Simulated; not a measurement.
# Cl2H3NOSi: molecular dynamics

The plan is to follow the molecule's vibrations and see whether its bonds hold. The start is relaxed first. Runs: 40 steps of 3 fs under a Langevin thermostat at 700 K. SMILES of the start: N[Si](O)(Cl)Cl.

Program: an electronic-structure code. Level of theory: RKS PBE-D4/def2-SVP. These are calculated values, not measurements.

1 further run of the same task is left out (it didn't finish).

### 1 Starting point

Bond lengths: Si1–N2 1.820 Å, N2–H3 1.060 Å, N2–H4 1.060 Å, Si1–Cl5 2.130 Å, Si1–Cl6 2.128 Å, Si1–O7 1.679 Å, O7–H8 1.010 Å. Angles: Si1–N2–H3 120.0°, Si1–N2–H4 120.0°, H3–N2–H4 120.0°, N2–Si1–Cl5 109.4°, N2–Si1–Cl6 109.5°, N2–Si1–O7 109.5°, Cl5–Si1–Cl6 109.5°, Cl5–Si1–O7 109.5°, Cl6–Si1–O7 109.5°, Si1–O7–H8 109.5°.

Coordinates:

```xyz
8

Si    0.0000    0.0000    0.0000
N     0.0000    0.0000    1.8200
H    -0.8770   -0.2713    2.3500
H     0.8770    0.2713    2.3500
Cl    2.0086    0.0000   -0.7093
Cl   -1.0032    1.7381   -0.7093
O    -0.7913   -1.3709   -0.5594
H    -1.2459   -1.8365    0.2129
```

### 2 Preparing the start

Input file input.yaml:

```yaml
crystal:
  periodic: [false, false, false]
  atoms:
    - { symbol: Si, position_ang: [0.0, 0.0, 0.0] }
    - { symbol: "N", position_ang: [0.0, 0.0, 1.82] }
    - { symbol: H, position_ang: [-0.877, -0.2713, 2.35] }
    - { symbol: H, position_ang: [0.877, 0.2713, 2.35] }
    - { symbol: Cl, position_ang: [2.0086, 0.0, -0.7093] }
    - { symbol: Cl, position_ang: [-1.0032, 1.7381, -0.7093] }
    - { symbol: O, position_ang: [-0.7913, -1.3709, -0.5594] }
    - { symbol: H, position_ang: [-1.2459, -1.8365, 0.2129] }
basis:
  gaussian: { orbitals: def2-SVP }
hamiltonian:
  xc: pbe
  dispersion: d4
relax:
  f_tol: 0.02
  max_steps: 40
output:
  orbitals: {}
```

Started as:

```
dft run input.yaml --threads 2 --pin off --max-ram 3072MiB --backend cpu --events-out ev --progress --plain --runs-dir out
```

Output:

```text
Warning: RAYON_NUM_THREADS=2 ignored (pool sized by the plan → 2); use --threads N
The last accepted step is kept in <dir> (removed where the run ends without a failure and the disk answers)
Engine: dft, aarch64-unknown-linux-gnu
Functional definition: PBE
  parameter kappa = 0.804
  parameter beta = 0.06672455060314922
  exchange = pbe_x(kappa = kappa, mu = beta*pi^2/3)
  correlation = pbe_c(beta = beta)
1075 factors; their error is unknown
mean field evaluation 1: about -36470.8262 eV, gradient 7.6e1 eV
mean field evaluation 2: about -36396.9178 eV, gradient 1.7e2 eV
mean field evaluation 4: about -36481.7336 eV, gradient 9.7e0 eV
mean field evaluation 8: about -36481.9559 eV, gradient 6.0e-2 eV
mean field evaluation 16: about -36481.8881 eV, gradient 4.7e-5 eV
mean field -36481.88805656 eV, -1340.6846577666 hartree, gradient 4.7e-5 eV, S^2 0.000000; 0 other end points of the search recorded, 0 dependent functions left out
the calculation of the forces begins
reference -36481.88808773 eV, -1340.6846589123 hartree; 33, 33 occupied and 64, 64 virtual orbitals, 1075 factors
relax step   1: F+E_penalty+E_count = -36482.12554931 eV  Δ(F+E_penalty+E_count) = +0.000e0 eV  max|allowed force component| = 1.825e0 eV/Å  Δτ_max = 0.0000 Å  (27 SCF iters, accepted)
these checks for a lower state are left out or cut short: starts, cluster_reference, orbital_swaps, neighbouring_geometries, increment
1075 factors; their error is unknown
mean field -36482.18992043 eV, -1340.6957510594 hartree, gradient 2.0e-5 eV, S^2 0.000000; 0 other end points of the search recorded, 0 dependent functions left out
the calculation of the forces begins
reference -36482.18995111 eV, -1340.6957521866 hartree; 33, 33 occupied and 64, 64 virtual orbitals, 1075 factors
relax step   2: F+E_penalty+E_count = -36482.43206049 eV  Δ(F+E_penalty+E_count) = -3.065e-1 eV  max|allowed force component| = 1.619e0 eV/Å  Δτ_max = 0.1934 Å  (34 SCF iters, accepted)
these checks for a lower state are left out or cut short: starts, cluster_reference, orbital_swaps, neighbouring_geometries, increment
1075 factors; their error is unknown
mean field evaluation 32: about -36482.3059 eV, gradient 5.9e-6 eV
mean field -36482.30589097 eV, -1340.7000128981 hartree, gradient 5.9e-6 eV, S^2 0.000000; 0 other end points of the search recorded, 0 dependent functions left out
the calculation of the forces begins
reference -36482.30592136 eV, -1340.7000140147 hartree; 33, 33 occupied and 64, 64 virtual orbitals, 1075 factors
relax step   3: F+E_penalty+E_count = -36482.55010358 eV  Δ(F+E_penalty+E_count) = -1.180e-1 eV  max|allowed force component| = 1.046e0 eV/Å  Δτ_max = 0.1378 Å  (29 SCF iters, accepted)
these checks for a lower state are left out or cut short: starts, cluster_reference, orbital_swaps, neighbouring_geometries, increment
1075 factors; their error is unknown
mean field -36482.34424590 eV, -1340.7014224157 hartree, gradient 7.8e-6 eV, S^2 0.000000; 0 other end points of the search recorded, 0 dependent functions left out
the calculation of the forces begins
reference -36482.34427608 eV, -1340.7014235248 hartree; 33, 33 occupied and 64, 64 virtual orbitals, 1075 factors
relax step   4: F+E_penalty+E_count = -36482.58857890 eV  Δ(F+E_penalty+E_count) = -3.848e-2 eV  max|allowed force component| = 6.865e-1 eV/Å  Δτ_max = 0.0908 Å  (29 SCF iters, accepted)
these checks for a lower state are left out or cut short: starts, cluster_reference, orbital_swaps, neighbouring_geometries, increment
1075 factors; their error is unknown
mean field -36482.34991841 eV, -1340.7016308767 hartree, gradient 1.6e-5 eV, S^2 0.000000; 0 other end points of the search recorded, 0 dependent functions left out
the calculation of the forces begins
reference -36482.34994829 eV, -1340.7016319748 hartree; 33, 33 occupied and 64, 64 virtual orbitals, 1075 factors
relax step   5: F+E_penalty+E_count = -36482.59458798 eV  Δ(F+E_penalty+E_count) = -6.009e-3 eV  max|allowed force component| = 6.880e-1 eV/Å  Δτ_max = 0.2000 Å  (34 SCF iters, accepted)
these checks for a lower state are left out or cut short: starts, cluster_reference, orbital_swaps, neighbouring_geometries, increment
1075 factors; their error is unknown
mean field -36482.35830824 eV, -1340.7019391971 hartree, gradient 1.6e-5 eV, S^2 0.000000; 0 other end points of the search recorded, 0 dependent functions left out
the calculation of the forces begins
reference -36482.35833808 eV, -1340.7019402938 hartree; 33, 33 occupied and 64, 64 virtual orbitals, 1075 factors
relax step   6: F+E_penalty+E_count = -36482.60311881 eV  Δ(F+E_penalty+E_count) = -8.531e-3 eV  max|allowed force component| = 5.621e-1 eV/Å  Δτ_max = 0.0199 Å  (28 SCF iters, accepted)
these checks for a lower state are left out or cut short: starts, cluster_reference, orbital_swaps, neighbouring_geometries, increment
1075 factors; their error is unknown
mean field -36482.37161901 eV, -1340.7024283588 hartree, gradient 1.6e-5 eV, S^2 0.000000; 0 other end points of the search recorded, 0 dependent functions left out
the calculation of the forces begins
reference -36482.37164883 eV, -1340.7024294548 hartree; 33, 33 occupied and 64, 64 virtual orbitals, 1075 factors
relax step   7: F+E_penalty+E_count = -36482.61567281 eV  Δ(F+E_penalty+E_count) = -1.255e-2 eV  max|allowed force component| = 1.735e-1 eV/Å  Δτ_max = 0.1367 Å  (27 SCF iters, accepted)
these checks for a lower state are left out or cut short: starts, cluster_reference, orbital_swaps, neighbouring_geometries, increment
1075 factors; their error is unknown
mean field evaluation 64: about -36482.3775 eV, gradient 1.4e-1 eV
mean field -36482.37749148 eV, -1340.7026441682 hartree, gradient 1.7e-5 eV, S^2 0.000000; 0 other end points of the search recorded, 0 dependent functions left out
the calculation of the forces begins
reference -36482.37752134 eV, -1340.7026452656 hartree; 33, 33 occupied and 64, 64 virtual orbitals, 1075 factors
relax step   8: F+E_penalty+E_count = -36482.62198494 eV  Δ(F+E_penalty+E_count) = -6.312e-3 eV  max|allowed force component| = 7.797e-2 eV/Å  Δτ_max = 0.0647 Å  (28 SCF iters, accepted)
these checks for a lower state are left out or cut short: starts, cluster_reference, orbital_swaps, neighbouring_geometries, increment
1075 factors; their error is unknown
mean field -36482.37783370 eV, -1340.7026567445 hartree, gradient 1.6e-5 eV, S^2 0.000000; 0 other end points of the search recorded, 0 dependent functions left out
the calculation of the forces begins
reference -36482.37786354 eV, -1340.7026578412 hartree; 33, 33 occupied and 64, 64 virtual orbitals, 1075 factors
relax step   9: F+E_penalty+E_count = -36482.62238425 eV  Δ(F+E_penalty+E_count) = -3.993e-4 eV  max|allowed force component| = 7.081e-2 eV/Å  Δτ_max = 0.0284 Å  (27 SCF iters, accepted)
these checks for a lower state are left out or cut short: starts, cluster_reference, orbital_swaps, neighbouring_geometries, increment
1075 factors; their error is unknown
mean field -36482.37799194 eV, -1340.7026625597 hartree, gradient 1.6e-5 eV, S^2 0.000000; 0 other end points of the search recorded, 0 dependent functions left out
the calculation of the forces begins
reference -36482.37802179 eV, -1340.7026636567 hartree; 33, 33 occupied and 64, 64 virtual orbitals, 1075 factors
relax step  10: F+E_penalty+E_count = -36482.62254038 eV  Δ(F+E_penalty+E_count) = -1.561e-4 eV  max|allowed force component| = 5.995e-2 eV/Å  Δτ_max = 0.0192 Å  (29 SCF iters, accepted)
these checks for a lower state are left out or cut short: starts, cluster_reference, orbital_swaps, neighbouring_geometries, increment
1075 factors; their error is unknown
mean field -36482.37823984 eV, -1340.7026716698 hartree, gradient 1.6e-5 eV, S^2 0.000000; 0 other end points of the search recorded, 0 dependent functions left out
the calculation of the forces begins
reference -36482.37826970 eV, -1340.7026727672 hartree; 33, 33 occupied and 64, 64 virtual orbitals, 1075 factors
relax step  11: F+E_penalty+E_count = -36482.62275086 eV  Δ(F+E_penalty+E_count) = -2.105e-4 eV  max|allowed force component| = 6.067e-3 eV/Å  Δτ_max = 0.0115 Å  (29 SCF iters, accepted)
1075 factors; their error is unknown
mean field evaluation 96: about -36482.3960 eV, gradient 4.9e0 eV
mean field -36482.37823984 eV, -1340.7026716698 hartree, gradient 1.5e-5 eV, S^2 0.000000; 1 other end points of the search recorded, 0 dependent functions left out
the calculation of the forces begins
reference -36482.37826970 eV, -1340.7026727672 hartree; 33, 33 occupied and 64, 64 virtual orbitals, 1075 factors
Total energy: -36482.62278072 eV, -1340.7116583815 hartree
Atom 0 at    -0.090470    -0.013604     0.112481 Å, force     0.000357     0.006067     0.006022 eV/Å
Atom 1 at     0.026370    -0.100055     1.826450 Å, force    -0.002681    -0.001026    -0.002370 eV/Å
Atom 2 at    -0.820024     0.055822     2.381267 Å, force    -0.000294     0.000283     0.001980 eV/Å
Atom 3 at     0.840348     0.327929     2.274861 Å, force     0.001284     0.000433    -0.000809 eV/Å
Atom 4 at     1.858273    -0.135363    -0.582297 Å, force     0.003838    -0.000720    -0.001810 eV/Å
Atom 5 at    -0.937057     1.714102    -0.648935 Å, force     0.000311    -0.002773    -0.000357 eV/Å
Atom 6 at    -1.063401    -1.219580    -0.484989 Å, force    -0.003205    -0.004775    -0.000585 eV/Å
Atom 7 at    -0.845838    -2.098551    -0.123937 Å, force     0.000390     0.002511    -0.002071 eV/Å
Dipole moment:    -0.018671    -0.225691     0.600488 e Å
```

It took 24 s on 2 threads of Arm Neoverse V1, shared host; peak memory 0.15 GiB.

Relaxation path:

| step | energy from step 1 (eV) | largest force component (eV/Å) |
| --- | --- | --- |
| 1 | 0.0000 | 1.8249 |
| 2 | -0.3065 | 1.6185 |
| 3 | -0.4246 | 1.0456 |
| 4 | -0.4630 | 0.6865 |
| 5 | -0.4690 | 0.6880 |
| 6 | -0.4776 | 0.5621 |
| 7 | -0.4901 | 0.1735 |
| 8 | -0.4964 | 0.0780 |
| 9 | -0.4968 | 0.0708 |
| 10 | -0.4970 | 0.0599 |
| 11 | -0.4972 | 0.0061 |

Step 1 is the start.

After: Bond lengths: Si1–N2 1.720 Å, N2–H3 1.024 Å, N2–H4 1.023 Å, Si1–Cl5 2.072 Å, Si1–Cl6 2.069 Å, Si1–O7 1.661 Å, O7–H8 0.975 Å. Angles: Si1–N2–H3 118.4°, Si1–N2–H4 118.0°, H3–N2–H4 110.9°, N2–Si1–Cl5 105.5°, N2–Si1–Cl6 115.9°, N2–Si1–O7 111.2°, Cl5–Si1–Cl6 108.1°, Cl5–Si1–O7 112.8°, Cl6–Si1–O7 103.5°, Si1–O7–H8 113.0°.

(Continued in part 2 of 2.)
